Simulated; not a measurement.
# Sc2TeH3: from a guess to a relaxed structure

Where does this trial cell of Sc2TeH3 go when cell and atoms are let free?

Method: DFT PBE, scalar-relativistic, plane waves, PAW.

## 1. The system as given

It takes space group P6/mmm (No. 191, hexagonal). Conventional cell: a = 4.281 Å, b = 4.281 Å, c = 6.875 Å, α = 90.00°, β = 90.00°, γ = 120.00°. Sc (site symmetry 6mm) has 1 Te at 2.17 Å and 6 H at 2.49 Å in its first shell of neighbours. Around Te (site symmetry 6/mmm) lie 2 Sc at 2.17 Å. Around H (site symmetry mmm) lie 4 H at 2.14 Å and 4 Sc at 2.49 Å.

Structure file:

```xyz
6
Lattice="4.2807 0.0000 0.0000 -2.1404 3.7072 0.0000 0.0000 0.0000 6.8750" Properties=species:S:1:pos:R:3 pbc="T T T"
Sc    0.0000    0.0000    2.1657
Sc    0.0000    0.0000    4.7092
Te    0.0000    0.0000    0.0000
H     2.1404    0.0000    3.4375
H    -1.0702    1.8536    3.4375
H     1.0702    1.8536    3.4375
```

Recipe of the guess: random cell by space group and Wyckoff sites (P6/mmm, No. 191). Lengths come from tabulated atomic sizes and are only a guess.

## 2. Probe: one point on a coarse mesh

input.yaml reads:

```yaml
crystal:
  lattice:
    - [4.28073244, 0.0, 0.0]
    - [-2.14036622, 3.70722304, 0.0]
    - [0.0, 0.0, 6.87497753]
  atoms:
    - { symbol: Sc, position: [0.0, 0.0, 0.31501866] }
    - { symbol: Sc, position: [0.0, 0.0, 0.68498134] }
    - { symbol: Te, position: [0.0, 0.0, 0.0] }
    - { symbol: H, position: [0.5, 0.0, 0.5] }
    - { symbol: H, position: [0.0, 0.5, 0.5] }
    - { symbol: H, position: [0.5, 0.5, 0.5] }
basis:
  ecutwfc: 420
kpoints:
  mp_grid: { grid: [6, 6, 4] }
hamiltonian:
  xc: pbe
scf:
  occupations: { method: gaussian, width: 0.1 }
  lower_state_search: "off"
output:
  forces: true
  stress: true
  eigenvalues: true
```

Started as:

```bash
$ dft run input.yaml --threads 1 --pin off --max-ram 2560MiB --backend cpu --events-out ev --progress --plain --runs-dir out
```

Output, shortened:

```text
Warning: RAYON_NUM_THREADS=1 ignored (pool sized by the plan → 1); use --threads N
[...]
Pseudopotentials: kind: paw
Pseudopotential: Sc, paw, valence charge 11, recommended cutoff 420 eV (normal), Sc.paw
Pseudopotential: Te, paw, valence charge 16, recommended cutoff 420 eV (normal), Te.paw
Pseudopotential: H, paw, valence charge 1, recommended cutoff 420 eV (normal), H.paw
Functional definition: PBE
[...]
Crystal: 6 atoms, lattice volume = 109.103 Å³
Basis set: ecut = 420 eV, 2141 PW (Γ), exchange–correlation on 60×60×96 points (8 copies of the dense FFT grid, shifted against one another)
Bands: 27, of which v1, the nominal top of the filled ones, is band 21 counted from 1 (20 counted from 0)
Symmetry: 24 space group operations
Space group: P6/mmm (ITA 191), of the structure as read, at distance tolerance 4.8e-5 Å
k-points: 21 of 144
[...]
SCF iter   1: F=—  HF=-11293.715903 eV  |F-HF|=—  |Δ(HF+E_count)|=         —  Δρ=5.42e-3  dr2=1.24e-1  ethr=1.77e-3  ⟨swp⟩=5.5  Hψ=2653  notcnv=0
[...]
SCF iter   8: F=-11293.690603 eV  HF=-11293.690603 eV  |F-HF|=2.46e-8  |Δ(HF+E_count)|=   5.59e-7  Δρ=4.30e-6  dr2=2.80e-8  ethr=2.44e-10  ⟨swp⟩=9.8  Hψ=2863  notcnv=0
[...]
SCF converged after 8 iterations
Free energy (F): -11293.690603 eV
[...]
E sigma→0 (E₀):  -11293.678832 eV
Entropy (-TS):   -0.023541 eV (-3.924 meV/atom)
Fermi energy:    6.777442 eV
[...]
--- Forces (eV/Å), atoms counted from 1 ---
  atom   1  Sc     0.00000000     0.00000000    11.49224669
  atom   2  Sc     0.00000000     0.00000000   -11.49224669
  atom   3  Te     0.00000000     0.00000000     0.00000000
  atom   4  H     -0.00000000     0.00000000     0.00000000
  atom   5  H     -0.00000000    -0.00000000     0.00000000
  atom   6  H      0.00000000     0.00000000     0.00000000
[...]
--- Stress (GPa, compression-positive) ---
       -7.015738       0.000000       0.000000
        0.000000      -7.015738       0.000000
        0.000000       0.000000      68.670004
  P = ⅓ Tr σ = 18.2128 GPa (182.128 kbar)
--- Band table (eV; the first three rows and the last of 21) ---
  k-point 0: bands = ["-43.3369", "-43.1774", "-30.9110", "-30.6413", "-30.6413", "-30.4705", "-30.4705", "-22.5311", "-21.9039", "-21.9039", "-21.8846", "-21.7788", "-21.7788", "-5.2549", "0.3582", "3.2365", "4.1699", "4.1699", "5.6261", "5.6261", "6.3313", "6.3458", "8.2939", "8.2939", [...]
[...]
```

Wall time 2 s (1 thread of INTEL XEON PLATINUM 8581C at 2.30GHz (Emerald Rapids), shared host); peak memory 0.42 GiB.

Read-out: pressure 18.2 GPa, largest force 11.49 eV/Å, gap on this mesh none (metal). A cheap, loose relaxation comes first.

## 3. Rough relaxation on the coarse mesh

Edit input.yaml of step 2 so:

```diff
@@ -25 +25,6 @@
   eigenvalues: true
+relax:
+  adjacent_minimum: "off"
+  f_tol: 0.04
+  max_steps: 70
+  cell: { stress_tol: 0.4 }
```

Started as:

```bash
$ dft run input.yaml --threads 1 --pin off --max-ram 2560MiB --backend cpu --events-out ev --progress --plain --runs-dir out
```

Output:

```text
Warning: RAYON_NUM_THREADS=1 ignored (pool sized by the plan → 1); use --threads N
Engine: dft, x86_64-unknown-linux-gnu
[... 5 set-up lines as earlier in the session ...]
  parameter kappa = 0.804
  parameter beta = 0.06672455060314922
  exchange = pbe_x(kappa = kappa, mu = beta*pi^2/3)
  correlation = pbe_c(beta = beta)
Crystal: 6 atoms, lattice volume = 109.103 Å³
Basis set: ecut = 420 eV, 2141 PW (Γ), exchange–correlation on 60×60×96 points (8 copies of the dense FFT grid, shifted against one another)
Bands: 27, of which v1, the nominal top of the filled ones, is band 21 counted from 1 (20 counted from 0)
[... 2 set-up lines as earlier in the session ...]
k-points: 21 of 144
Non-local potential: Sc, projectors of the file, l = 0: 3, l = 1: 2, l = 2: 3, l = 3: 1
Non-local potential: Te, projectors of the file, l = 0: 2, l = 1: 2, l = 2: 2, l = 3: 2
Non-local potential: H, projectors of the file, l = 0: 2, l = 1: 1
PAW form: soft (Blöchl's): semilocal exchange-correlation on the pseudo side does not see the compensation charge
PAW one-centre angular grid: Sc, 590 points (default); XC on 64 Gauss nodes
PAW one-centre angular grid: Te, 590 points (default); XC on 64 Gauss nodes
PAW one-centre angular grid: H, 110 points (default); XC on 64 Gauss nodes
Initial density: superposition of atomic densities (neutral atoms: chi_scale 0, normalization atom), corrected by the library's trained network
Initial wavefunctions: pseudopotential atomic-orbital guess
Functional: x = pbe(κ = 0.804, μ = 0.2195149727645171), c = pbe(β = 0.06672455060314922)
SCF iter   1: F=—  HF=-11293.715903 eV  |F-HF|=—  |Δ(HF+E_count)|=         —  Δρ=5.42e-3  dr2=1.24e-1  ethr=1.77e-3  ⟨swp⟩=5.5  Hψ=2653  notcnv=0
preconditioner: auto → Kerker (q_TF=auto, 2.318 Å⁻¹)  [metal: Δε(μ)=0.027 eV  Ē_g=5.482 eV  σ=0.100 eV  W_gap=0.15  n_scr=22 (ndim 8)  ℏωp=13.8 eV  f_vac=0.004  D(μ)=4.75/eV (n_scr^D=36)]
SCF iter   2: F=—  HF=-11293.701769 eV  |F-HF|=—  |Δ(HF+E_count)|=   1.41e-2  Δρ=3.05e-3  dr2=5.34e-2  ethr=3.03e-4  ⟨swp⟩=1.2  Hψ=747  notcnv=0
SCF iter   3: F=—  HF=-11293.691417 eV  |F-HF|=—  |Δ(HF+E_count)|=   1.04e-2  Δρ=9.17e-4  dr2=3.86e-3  ethr=1.30e-4  ⟨swp⟩=2.0  Hψ=700  notcnv=0
SCF iter   4: F=—  HF=-11293.690681 eV  |F-HF|=—  |Δ(HF+E_count)|=   7.36e-4  Δρ=3.69e-4  dr2=4.41e-4  ethr=9.42e-6  ⟨swp⟩=2.0  Hψ=673  notcnv=0  defer=1
SCF iter   5: F=—  HF=-11293.690620 eV  |F-HF|=—  |Δ(HF+E_count)|=   6.11e-5  Δρ=1.30e-4  dr2=6.72e-5  ethr=1.08e-6  ⟨swp⟩=2.1  Hψ=666  notcnv=0  defer=1
SCF iter   6: F=—  HF=-11293.690599 eV  |F-HF|=—  |Δ(HF+E_count)|=   2.02e-5  Δρ=5.24e-5  dr2=5.53e-6  ethr=1.64e-7  ⟨swp⟩=2.0  Hψ=724  notcnv=0  defer=5
SCF iter   7: F=—  HF=-11293.690602 eV  |F-HF|=—  |Δ(HF+E_count)|=   2.82e-6  Δρ=2.03e-5  dr2=7.04e-7  ethr=1.35e-8  ⟨swp⟩=2.0  Hψ=939  notcnv=0  defer=5
SCF iter   8: F=-11293.690603 eV  HF=-11293.690603 eV  |F-HF|=2.46e-8  |Δ(HF+E_count)|=   5.59e-7  Δρ=4.30e-6  dr2=2.80e-8  ethr=2.44e-10  ⟨swp⟩=9.7  Hψ=2852  notcnv=0
SCF 1 converged in 8 iterations: F = -11293.690603 eV  dr2 = 2.80e-8
relax step   1: F+E_penalty+E_count = -11293.69060285 eV  Δ(F+E_penalty+E_count) = +0.000e0 eV  max|allowed force component| = 1.149e1 eV/Å  Δτ_max = 0.0000 Å  P = +18.213 GPa  Ω = 109.103 Å³  (8 SCF iters, dr2 threshold 1.00e-7 eV, accepted)
Crystal: 6 atoms, lattice volume = 112.375 Å³
Basis set: ecut = 420 eV, 2191 PW (Γ), exchange–correlation on 60×60×96 points (8 copies of the dense FFT grid, shifted against one another)
Initial density: handed on by an earlier stage of this run
Initial wavefunctions: those handed on with the density
iter 1 solved again at ethr=8.20e-4 eV; its pass at ethr=3.10e-3 eV (dr2=3.36e-1 eV) is discarded
SCF iter   1: F=—  HF=-11297.372894 eV  |F-HF|=—  |Δ(HF+E_count)|=         —  Δρ=1.73e-2  dr2=3.37e-1  ethr=8.20e-4  ⟨swp⟩=1.0  Hψ=3537  notcnv=0
preconditioner: auto → Kerker (q_TF=auto, 2.306 Å⁻¹)  [metal: Δε(μ)=0.043 eV  Ē_g=5.346 eV  σ=0.100 eV  W_gap=0.23  n_scr=22 (ndim 8)  ℏωp=13.6 eV  f_vac=0.010  D(μ)=2.41/eV (n_scr^D=22)]
SCF iter   2: F=—  HF=-11297.330316 eV  |F-HF|=—  |Δ(HF+E_count)|=   4.26e-2  Δρ=1.03e-2  dr2=1.38e-1  ethr=8.20e-4  ⟨swp⟩=2.0  Hψ=633  notcnv=0
SCF iter   3: F=—  HF=-11297.307125 eV  |F-HF|=—  |Δ(HF+E_count)|=   2.32e-2  Δρ=1.65e-3  dr2=6.84e-3  ethr=3.36e-4  ⟨swp⟩=2.0  Hψ=854  notcnv=0
SCF iter   4: F=—  HF=-11297.308274 eV  |F-HF|=—  |Δ(HF+E_count)|=   1.15e-3  Δρ=7.98e-4  dr2=3.01e-3  ethr=1.67e-5  ⟨swp⟩=1.4  Hψ=852  notcnv=0
SCF iter   5: F=—  HF=-11297.308659 eV  |F-HF|=—  |Δ(HF+E_count)|=   3.86e-4  Δρ=2.53e-4  dr2=4.77e-4  ethr=7.35e-6  ⟨swp⟩=2.0  Hψ=663  notcnv=0
SCF iter   6: F=—  HF=-11297.308292 eV  |F-HF|=—  |Δ(HF+E_count)|=   3.67e-4  Δρ=1.01e-4  dr2=2.92e-5  ethr=1.16e-6  ⟨swp⟩=2.0  Hψ=716  notcnv=0
SCF iter   7: F=—  HF=-11297.308289 eV  |F-HF|=—  |Δ(HF+E_count)|=   3.03e-6  Δρ=2.98e-5  dr2=1.18e-6  ethr=7.11e-8  ⟨swp⟩=2.0  Hψ=943  notcnv=0
SCF iter   8: F=-11297.308290 eV  HF=-11297.308290 eV  |F-HF|=6.88e-8  |Δ(HF+E_count)|=   7.28e-7  Δρ=1.04e-5  dr2=2.29e-7  ethr=1.46e-9  ⟨swp⟩=6.9  Hψ=2396  notcnv=0
the search or the solves at the SCF's close seem to have found levels that the self-consistency loop had missed (the run counts 1). By its estimate they hold under 1e-12 electrons; where the run keeps them, the occupations were computed again with them
SCF 2 converged in 8 iterations: F = -11297.308290 eV  dr2 = 2.29e-7
relax step   2: F+E_penalty+E_count = -11297.30829006 eV  Δ(F+E_penalty+E_count) = -3.618e0 eV  max|allowed force component| = 1.307e0 eV/Å  Δτ_max = 0.1934 Å  P = +2.580 GPa  Ω = 112.375 Å³  energy of the carried Pulay correction = -1.461e-3 eV  (8 SCF iters, dr2 threshold 6.00e-7 eV, accepted)
Crystal: 6 atoms, lattice volume = 104.864 Å³
Basis set: ecut = 420 eV, 2053 PW (Γ), exchange–correlation on 60×60×96 points (8 copies of the dense FFT grid, shifted against one another)
iter 1 solved again at ethr=1.81e-4 eV; its pass at ethr=3.10e-3 eV (dr2=7.43e-2 eV) is discarded
SCF iter   1: F=—  HF=-11297.964748 eV  |F-HF|=—  |Δ(HF+E_count)|=         —  Δρ=7.24e-3  dr2=7.49e-2  ethr=1.81e-4  ⟨swp⟩=1.0  Hψ=3199  notcnv=0
preconditioner: auto → Kerker (q_TF=auto, 2.333 Å⁻¹)  [metal: Δε(μ)=0.037 eV  Ē_g=5.431 eV  σ=0.100 eV  W_gap=0.20  n_scr=22 (ndim 8)  ℏωp=14.0 eV  f_vac=0.000  D(μ)=4.28/eV (n_scr^D=36)]
SCF iter   2: F=—  HF=-11297.951988 eV  |F-HF|=—  |Δ(HF+E_count)|=   1.28e-2  Δρ=3.62e-3  dr2=2.04e-2  ethr=1.81e-4  ⟨swp⟩=1.7  Hψ=636  notcnv=0
SCF iter   3: F=—  HF=-11297.947237 eV  |F-HF|=—  |Δ(HF+E_count)|=   4.75e-3  Δρ=5.60e-4  dr2=6.58e-4  ethr=4.97e-5  ⟨swp⟩=2.0  Hψ=709  notcnv=0
SCF iter   4: F=—  HF=-11297.947200 eV  |F-HF|=—  |Δ(HF+E_count)|=   3.69e-5  Δρ=1.27e-4  dr2=3.59e-5  ethr=1.61e-6  ⟨swp⟩=2.0  Hψ=724  notcnv=0
SCF iter   5: F=—  HF=-11297.946875 eV  |F-HF|=—  |Δ(HF+E_count)|=   3.25e-4  Δρ=5.01e-5  dr2=4.31e-6  ethr=8.76e-8  ⟨swp⟩=2.0  Hψ=958  notcnv=0
SCF iter   6: F=-11297.946877 eV  HF=-11297.946877 eV  |F-HF|=3.12e-7  |Δ(HF+E_count)|=   2.00e-6  Δρ=1.92e-5  dr2=5.70e-7  ethr=1.46e-9  ⟨swp⟩=7.2  Hψ=2616  notcnv=0
SCF 3 converged in 6 iterations: F = -11297.946877 eV  dr2 = 5.70e-7
relax step   3: F+E_penalty+E_count = -11297.94687739 eV  Δ(F+E_penalty+E_count) = -6.386e-1 eV  max|allowed force component| = 3.880e-1 eV/Å  Δτ_max = 0.0057 Å  P = +1.858 GPa  Ω = 104.864 Å³  energy of the carried Pulay correction = +1.960e-3 eV  (6 SCF iters, dr2 threshold 6.00e-7 eV, accepted)
[... from here on, the SCF cycles and remarks between the steps are left out ...]
relax step   4: F+E_penalty+E_count = -11298.30665095 eV  Δ(F+E_penalty+E_count) = -3.598e-1 eV  max|allowed force component| = 4.034e-1 eV/Å  Δτ_max = 0.0351 Å  P = +1.610 GPa  Ω = 98.627 Å³  energy of the carried Pulay correction = +4.989e-3 eV  (7 SCF iters, dr2 threshold 6.00e-7 eV, accepted)
relax step   5: F+E_penalty+E_count = -11298.34144783 eV  Δ(F+E_penalty+E_count) = -3.480e-2 eV  max|allowed force component| = 2.983e-1 eV/Å  Δτ_max = 0.0004 Å  P = +0.424 GPa  Ω = 99.267 Å³  energy of the carried Pulay correction = +4.670e-3 eV  (6 SCF iters, dr2 threshold 6.00e-7 eV, accepted)
relax step   6: F+E_penalty+E_count = -11298.36096008 eV  Δ(F+E_penalty+E_count) = -1.951e-2 eV  max|allowed force component| = 1.344e-3 eV/Å  Δτ_max = 0.0117 Å  P = +0.103 GPa  Ω = 98.063 Å³  energy of the carried Pulay correction = +5.272e-3 eV  (7 SCF iters, dr2 threshold 6.00e-7 eV, accepted)
relax step   7: F+E_penalty+E_count = -11298.36956184 eV  Δ(F+E_penalty+E_count) = -8.602e-3 eV  max|allowed force component| = 5.961e-2 eV/Å  Δτ_max = 0.0059 Å  P = +0.079 GPa  Ω = 94.677 Å³  energy of the carried Pulay correction = +7.004e-3 eV  (8 SCF iters, dr2 threshold 6.00e-7 eV, accepted)
relax step   8: F+E_penalty+E_count = -11298.37497740 eV  Δ(F+E_penalty+E_count) = -5.416e-3 eV  max|allowed force component| = 3.701e-2 eV/Å  Δτ_max = 0.0045 Å  P = -0.075 GPa  Ω = 96.646 Å³  energy of the carried Pulay correction = +5.990e-3 eV  (7 SCF iters, dr2 threshold 6.00e-7 eV, accepted)
relax step   9: F+E_penalty+E_count = -11298.38336293 eV  Δ(F+E_penalty+E_count) = -8.386e-3 eV  max|allowed force component| = 3.533e-2 eV/Å  Δτ_max = 0.0000 Å  P = +0.024 GPa  Ω = 96.646 Å³  stress off target by 6.24e-1 GPa  SCF on the basis re-selected at this cell (its energy is not comparable with the rows above)  (6 SCF iters)
relax step  10: F+E_penalty+E_count = -11298.38567775 eV  Δ(F+E_penalty+E_count) = -2.315e-3 eV  max|allowed force component| = 2.101e-2 eV/Å  Δτ_max = 0.0011 Å  P = +0.047 GPa  Ω = 95.799 Å³  energy of the carried Pulay correction = +3.376e-4 eV  (6 SCF iters, dr2 threshold 6.00e-7 eV, accepted)
iter 1 solved again at ethr=6.07e-8 eV; its pass at ethr=3.10e-3 eV (dr2=2.49e-5 eV) is discarded
SCF iter   1: F=—  HF=-11298.385292 eV  |F-HF|=—  |Δ(HF+E_count)|=         —  Δρ=4.89e-5  dr2=3.48e-7  ethr=6.07e-8  ⟨swp⟩=3.3  Hψ=3798  notcnv=0
preconditioner: auto → Kerker (q_TF=auto, 2.368 Å⁻¹)  [metal: Δε(μ)=0.042 eV  Ē_g=5.389 eV  σ=0.100 eV  W_gap=0.23  n_scr=24 (ndim 8)  ℏωp=14.7 eV  f_vac=0.000  D(μ)=5.84/eV (n_scr^D=50)]
SCF iter   2: F=—  HF=-11298.385317 eV  |F-HF|=—  |Δ(HF+E_count)|=   2.47e-5  Δρ=2.50e-5  dr2=1.27e-7  ethr=8.50e-10  ⟨swp⟩=2.6  Hψ=952  notcnv=0
SCF iter   3: F=—  HF=-11298.385320 eV  |F-HF|=—  |Δ(HF+E_count)|=   2.94e-6  Δρ=2.96e-6  dr2=1.88e-8  ethr=3.10e-10  ⟨swp⟩=2.0  Hψ=683  notcnv=0
iter 4 did not close the SCF: its close was put off for the readings that it lacked (scf_convergence_deferred on its scf_iter line)
SCF iter   4: F=-11298.385320 eV  HF=-11298.385320 eV  |F-HF|=1.89e-9  |Δ(HF+E_count)|=   3.06e-9  Δρ=1.26e-6  dr2=3.18e-9  ethr=4.59e-11  ⟨swp⟩=2.0  Hψ=672  notcnv=0
iter 5 did not close the SCF: its close was put off for the readings that it lacked (scf_convergence_deferred on its scf_iter line)
SCF iter   5: F=-11298.385320 eV  HF=-11298.385320 eV  |F-HF|=1.82e-11  |Δ(HF+E_count)|=   3.25e-9  Δρ=2.43e-7  dr2=3.64e-11  ethr=7.75e-12  ⟨swp⟩=2.0  Hψ=721  notcnv=0
SCF iter   6: F=-11298.385320 eV  HF=-11298.385320 eV  |F-HF|=3.64e-12  |Δ(HF+E_count)|=  2.55e-11  Δρ=5.68e-8  dr2=2.92e-12  ethr=1.00e-12  ⟨swp⟩=2.8  Hψ=1739  notcnv=0
SCF 11 converged in 6 iterations: F = -11298.385320 eV  dr2 = 2.92e-12
relax step  11: F+E_penalty+E_count = -11298.38531969 eV  Δ(F+E_penalty+E_count) = +3.581e-4 eV  max|allowed force component| = 2.085e-2 eV/Å  Δτ_max = 0.0000 Å  P = +0.046 GPa  Ω = 95.799 Å³  stress off target by 9.66e-2 GPa  SCF on the basis re-selected at this cell (its energy is not comparable with the rows above)  (6 SCF iters)
basis re-selected at this cell: Δ(F+E_penalty+E_count) = +3.581e-4 eV, ΔP = -0.001 GPa vs the last step (what re-selecting the basis moved, of the pressure what is left beyond the Pulay correction that the steps carried, after the strain that the cell walked since its last selection, with what the two solves' SCF thresholds leave and, on support functions, any second-order correction that the steps lacked; it is no measure of the basis error at this ecutwfc). This SCF's stress stands 9.66e-2 GPa from its target on what of the cell is left free (relax.cell.stress_tol is 4.00e-1 GPa) and its largest allowed force component is 2.08e-2 eV/Å (relax.f_tol is 4.00e-2 eV/Å): within both
SCF converged after 6 iterations
Free energy (F): -11298.385320 eV
Harris-Foulkes:  -11298.385320 eV  (|F-HF|=3.64e-12)
Internal energy: -11298.356117 eV  (E = F + TS)
E sigma→0 (E₀):  -11298.370718 eV
Entropy (-TS):   -0.029203 eV (-4.867 meV/atom)
Fermi energy:    8.123924 eV
--- Per-component energies (eV) ---
  E_band       = -637.288164
  E_kinetic    = 743.403775
  E_local      = -3191.839967  (includes V_loc(G=0)·N_el)
  E_nonlocal   = -139.678186
  E_hartree    = 1481.424106
  E_xc         = -359.962298
  E_vxc        = -397.512060  (∫ρ·V_xc dr)
  E_paw        = -6575.033664  (= ΣΔE_a)
  E_vpaw       = -614.506476  (= ΣTr[D̂ρ^β])
  E_aug_tail   = -0.003473  (compensation charges beyond the density's cutoff)
  E_ewald      = -3256.666410
  E_smearing   = -0.029203  (= −TS)
  E_closure    = 0.000000  (closes the sum)
  Σ components = -11298.385320   (vs F -11298.385320, Δ=0.00e0)
--- Forces (eV/Å), atoms counted from 1 ---
  atom   1  Sc     0.00000000     0.00000000     0.02084751
  atom   2  Sc     0.00000000    -0.00000000    -0.02084751
  atom   3  Te     0.00000000    -0.00000000     0.00000000
  atom   4  H     -0.00000000    -0.00000000     0.00000000
  atom   5  H     -0.00000000    -0.00000000     0.00000000
  atom   6  H      0.00000000    -0.00000000     0.00000000
  max |Σ_I F_I| component: 2.31e-18 eV/Å
--- Stress (GPa, compression-positive) ---
        0.096616      -0.000000       0.000000
        0.000000       0.096616      -0.000000
        0.000000      -0.000000      -0.055745
  P = ⅓ Tr σ = 0.0458 GPa (0.458 kbar)
--- Band table (eV; the first three rows and the last of 21) ---
  k-point 0: bands = ["-41.9041", "-41.7934", "-28.5797", "-28.5797", "-28.5475", "-28.5303", "-28.5303", "-20.8343", "-20.4943", "-20.4943", "-20.4087", "-20.4087", "-20.1564", "-3.7500", "-0.3120", "3.6745", "7.0536", "7.1466", "7.1466", "7.8404", "8.4298", "8.4298", "9.5811", "9.5811", "10.0765", "10.0765", "10.2111"]
  k-point 1: bands = ["-41.9040", "-41.7935", "-28.5797", "-28.5797", "-28.5474", "-28.5303", "-28.5303", "-20.8363", "-20.4942", "-20.4942", "-20.4089", "-20.4089", "-20.1545", "-3.7337", "-0.3685", "3.8258", "6.7002", "7.1473", "7.1473", "7.8540", "8.5702", "8.5702", "9.5769", "9.5769", "9.5844", "9.5844", "10.7537"]
  k-point 2: bands = ["-41.9039", "-41.7936", "-28.5797", "-28.5797", "-28.5473", "-28.5303", "-28.5303", "-20.8383", "-20.4941", "-20.4941", "-20.4090", "-20.4090", "-20.1527", "-3.7172", "-0.4238", "3.9967", "6.3743", "7.1481", "7.1481", "7.8678", "8.9564", "8.9564", "8.9957", "8.9957", "9.5728", "9.5728", "11.3256"]
  k-point 20: bands = ["-41.8940", "-41.7849", "-28.5733", "-28.5733", "-28.5410", "-28.5331", "-28.5331", "-20.8129", "-20.5667", "-20.5667", "-20.4674", "-20.4674", "-20.1420", "-2.1486", "2.6480", "2.6480", "4.9040", "4.9040", "4.9353", "7.2343", "8.2490", "8.2490", "9.2403", "9.2403", "9.9802", "10.7290", "10.7290"]
--- Relaxed structure (9 steps of the walk, 9 accepted, 2 SCFs on fresh bases) ---
  F+E_penalty+E_count = -11298.38531969 eV   max|allowed force component| = 2.085e-2 eV/Å   (the final SCF, on the basis selected at the relaxed cell)
  cell:  # Å, volume = 95.7994 Å³
    - [3.6852794496201877, 2.8755965790187467e-35, 0.0]
    - [-1.8426397248100939, 3.191545623415817, 0.0]
    - [0.0, 0.0, 8.145003395768713]
  atoms:
    - { symbol: Sc, position: [2.657168248554419e-35, -1.9029158361302997e-35, 0.33891408620180313] }
    - { symbol: Sc, position: [-1.740287047881627e-34, -1.1373103512050923e-34, 0.6610859137981967] }
    - { symbol: Te, position: [4.4923035288453135e-35, 3.454504620533365e-35, 0.0] }
    - { symbol: H, position: [0.49999999999999994, 6.197476836666087e-35, 0.5] }
    - { symbol: H, position: [2.7755575615628914e-17, 0.5, 0.5] }
    - { symbol: H, position: [0.5, 0.5, 0.5] }
```

It took 23 s on 1 thread of INTEL XEON PLATINUM 8581C at 2.30GHz (Emerald Rapids), shared host; peak memory 0.45 GiB.

The steps of the relaxation:

```csv
step,energy from step 1 (eV/cell),largest force component (eV/Å),pressure (GPa),volume (Å³)
1,0.0000,11.4922,18.21,109.10
2,-3.6177,1.3068,2.58,112.37
3,-4.2563,0.3880,1.86,104.86
4,-4.6160,0.4034,1.61,98.63
5,-4.6508,0.2983,0.42,99.27
6,-4.6704,0.0013,0.10,98.06
7,-4.6790,0.0596,0.08,94.68
8,-4.6844,0.0370,-0.07,96.65
9,-4.6928,0.0353,0.02,96.65
10,-4.6951,0.0210,0.05,95.80
11,-4.6947,0.0208,0.05,95.80
```

Step 1 is the start. Steps 9, 11 each repeat the geometry before them on a plane-wave basis chosen anew, so the energy can jump there without any move.

|  | before | after | change |
| --- | --- | --- | --- |
| a (Å) | 4.281 | 3.685 | -13.9 % |
| b (Å) | 4.281 | 3.685 | -13.9 % |
| c (Å) | 6.875 | 8.145 | +18.5 % |
| volume (Å³/atom) | 18.18 | 15.97 | -12.2 % |
| shortest distance (Å) | 2.140 | 1.843 | -13.9 % |
| space group (0.01 Å) | P6/mmm | P6/mmm | same |

The run keeps the 24 symmetry operations of the start, so it could not have lowered the symmetry.

(Continued in part 2 of 2.)
